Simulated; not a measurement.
**Dy(OMe)3 (C3H9DyO3): one state, many levels**

One table from this session's results is given with a row withheld; the runs are named, their logs left out.

Program: an electronic-structure code, Gaussian basis. Level of theory: as each input shows. These are calculated values, not measurements.

Plan: r2SCAN-D4/def2-TZVP, BLYP-D4/def2-TZVP, PBE-D4/def2-SVP, PBE0-D4/def2-SVP, MP2/def2-TZVP, RPA/def2-TZVP.

2 further runs of the same task are left out: 2 that didn't finish.

## The relaxed structure

The geometry is that of the sextet, from an earlier relaxation (PBE-D4/def2-SVP).

16 atoms, charge 0, spin multiplicity 6.

Atoms are counted from 1 here; the program's logs count them from 0.

Bond lengths: Dy1–O2 2.034 Å, Dy1–O7 2.031 Å, Dy1–O12 2.031 Å, O2–C3 1.387 Å, C3–H4 1.119 Å, C3–H5 1.118 Å, C3–H6 1.118 Å, O7–C8 1.388 Å, C8–H9 1.118 Å, C8–H10 1.118 Å, C8–H11 1.118 Å, O12–C13 1.388 Å, C13–H14 1.118 Å, C13–H15 1.119 Å, C13–H16 1.118 Å. Angles: O2–Dy1–O7 115.5°, O2–Dy1–O12 115.7°, O7–Dy1–O12 113.4°, Dy1–O2–C3 171.7°, O2–C3–H4 112.1°, O2–C3–H5 112.1°, O2–C3–H6 112.3°, H4–C3–H5 106.6°, H4–C3–H6 106.7°, H5–C3–H6 106.7°, Dy1–O7–C8 169.6°, O7–C8–H9 111.9°, O7–C8–H10 112.2°, O7–C8–H11 112.4°, H9–C8–H10 106.5°, H9–C8–H11 106.6°, H10–C8–H11 106.8°, Dy1–O12–C13 169.8° and more.

Geometry (Å):

```
Dy    0.3545   -0.4559   -0.7174
O     2.1010    0.0505    0.1948
C     3.1771    0.4888    0.9531
H     3.9199    1.0576    0.3398
H     3.7342   -0.3590    1.4237
H     2.8620    1.1666    1.7845
O    -0.6986    1.0894   -1.5104
C    -1.5603    2.1244   -1.8469
H    -1.5928    2.2975   -2.9514
H    -1.2564    3.0947   -1.3814
H    -2.6123    1.9265   -1.5226
O    -0.8040   -1.7936    0.2795
C    -1.7012   -2.5082    1.0611
H    -1.1892   -3.2697    1.7002
H    -2.4513   -3.0617    0.4422
H    -2.2827   -1.8479    1.7513
```

Dy takes a core potential in the def2 sets. No spin-orbit coupling is included.

PBE-D4/def2-TZVP was run before; its log isn't repeated, and its numbers join the tables.

The first run:

start.molden holds the orbitals of an earlier run on this state, given as this run's starting guess.

File in.yaml:

```yaml
crystal:
  periodic: [false, false, false]
  atoms:
    - {symbol: Dy, position_ang: [0.354495, -0.455872, -0.717441]}
    - {symbol: O, position_ang: [2.101026, 0.050504, 0.194811]}
    - {symbol: C, position_ang: [3.177079, 0.488779, 0.953100]}
    - {symbol: H, position_ang: [3.919874, 1.057581, 0.339791]}
    - {symbol: H, position_ang: [3.734200, -0.359050, 1.423687]}
    - {symbol: H, position_ang: [2.861988, 1.166608, 1.784515]}
    - {symbol: O, position_ang: [-0.698600, 1.089375, -1.510415]}
    - {symbol: C, position_ang: [-1.560287, 2.124394, -1.846880]}
    - {symbol: H, position_ang: [-1.592821, 2.297532, -2.951382]}
    - {symbol: H, position_ang: [-1.256352, 3.094726, -1.381432]}
    - {symbol: H, position_ang: [-2.612276, 1.926538, -1.522649]}
    - {symbol: O, position_ang: [-0.803980, -1.793612, 0.279468]}
    - {symbol: C, position_ang: [-1.701160, -2.508235, 1.061064]}
    - {symbol: H, position_ang: [-1.189189, -3.269713, 1.700248]}
    - {symbol: H, position_ang: [-2.451255, -3.061676, 0.442182]}
    - {symbol: H, position_ang: [-2.282742, -1.847888, 1.751332]}
basis:
  gaussian: {orbitals: def2-TZVP, initial_orbitals: start.molden}
magnetization: {spin_polarized: true, initial_magnetization: 5}
hamiltonian: {xc: r2scan, dispersion: d4}
scf: {omitted_lower_state_checks: [starts]}
output: {orbitals: {seedname: orbitals}}
```

Command:

```
$ dft run in.yaml --threads 4 --pin off --events-out ev --progress --plain --max-ram 6963MiB
```

Among the steps run: r2SCAN-D4/def2-TZVP; BLYP-D4/def2-TZVP; PBE-D4/def2-SVP; PBE0-D4/def2-SVP; MP2/def2-TZVP; RPA/def2-TZVP.

One of the session's tables, all rows but one given; the rest of the session is left out.

| level | HOMO (eV) | LUMO (eV) | gap (eV) |
| --- | --- | --- | --- |
| PBE-D4/def2-SVP | -4.43 | -3.65 | 0.78 |
| PBE-D4/def2-TZVP | ? | ? | ? |
| BLYP-D4/def2-TZVP | -4.78 | -3.79 | 0.99 |
| r2SCAN-D4/def2-TZVP | -5.16 | -3.11 | 2.05 |
| PBE0-D4/def2-SVP | -6.74 | -1.49 | 5.25 |

Estimate the missing values for PBE-D4/def2-TZVP.

The run gave: HOMO (eV): -4.69; LUMO (eV): -3.90; gap (eV): 0.80. In the column «HOMO (eV)» it lies between BLYP-D4/def2-TZVP (-4.78) and PBE-D4/def2-SVP (-4.43).

Time and hardware: 7 timed runs behind this (inputs of 16 atoms) needed 80 s to 16 min of wall time each (median 4.8 min), on 4 threads of AMD EPYC. For example: PBE-D4/def2-SVP single point, 80 s; BLYP-D4/def2-TZVP single point, 2.9 min; MP2/def2-TZVP single point, 4.8 min; PBE-D4/def2-TZVP single point, 5.3 min; PBE0-D4/def2-SVP single point, 5.9 min; r2SCAN-D4/def2-TZVP single point, 16 min. Each time covers all that its run computed. The hosts were shared, so the times are rough. The program was a development build.
